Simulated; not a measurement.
# Ta3Re: the cost of one run

Computed with an electronic-structure code (DFT PBE, scalar-relativistic, plane waves, PAW, unless a step's input says otherwise).

## (1) The system as given

It takes space group P6_3/mmc (No. 194, hexagonal). Conventional cell: a = 5.817 Å, b = 5.817 Å, c = 4.669 Å, α = 90.00°, β = 90.00°, γ = 120.00°. Ta (site symmetry mm2) has 4 Re at 2.87 to 2.91 Å and 8 Ta at 2.88 to 2.91 Å as nearest neighbours. Re (site symmetry -6m2) has 12 Ta at 2.87 to 2.91 Å as nearest neighbours.

Structure file:

```
Ta Re
1.0
     5.81732    0.00000    0.00000
    -2.90866    5.03795    0.00000
     0.00000    0.00000    4.66930
Ta Re
6 2
Cartesian
  2.9087 3.3553 1.1673
  -1.4514 4.1966 3.5020
  1.4572 0.8413 1.1673
  0.0000 1.6827 3.5020
  4.3601 0.8413 1.1673
  1.4514 4.1966 3.5020
  0.0000 3.3586 1.1673
  2.9087 1.6793 3.5020
```

This is candidate A: Ni3Sn (D0_19) type (P6_3/mmc, No. 194).

(A quick probe on a coarse mesh, which set the mesh and smearing, is not shown.)

## (3) A loose first relaxation (candidate A)

The input, input.yaml:

```yaml
crystal:
  lattice:
    - [5.8173218644, 0.0, 0.0]
    - [-2.9086609322, 5.0379485166, 0.0]
    - [0.0, 0.0, 4.6692983643]
  atoms:
    - { symbol: Ta, position: [0.833, 0.666, 0.25] }
    - { symbol: Ta, position: [0.167, 0.833, 0.75] }
    - { symbol: Ta, position: [0.334, 0.167, 0.25] }
    - { symbol: Ta, position: [0.167, 0.334, 0.75] }
    - { symbol: Ta, position: [0.833, 0.167, 0.25] }
    - { symbol: Ta, position: [0.666, 0.833, 0.75] }
    - { symbol: Re, position: [0.3333333333, 0.6666666667, 0.25] }
    - { symbol: Re, position: [0.6666666667, 0.3333333333, 0.75] }
basis:
  ecutwfc: 420
kpoints:
  mp_grid: { grid: [3, 3, 4] }
hamiltonian:
  xc: pbe
scf:
  occupations: { method: gaussian, width: 0.1 }
  lower_state_search: "off"
output:
  forces: true
  stress: true
  eigenvalues: true
relax:
  adjacent_minimum: "off"
  f_tol: 0.04
  max_steps: 70
  cell: { stress_tol: 0.4 }
```

On the command line:

```bash
> dft run input.yaml --threads 1 --pin off --max-ram 2560MiB --backend cpu --events-out ev --progress --plain --runs-dir out
```

**Question.** How long does this run take on 1 thread of Arm Neoverse V2, shared host, and how much memory does it need?

About 39 s, with a peak of 0.43 GiB.
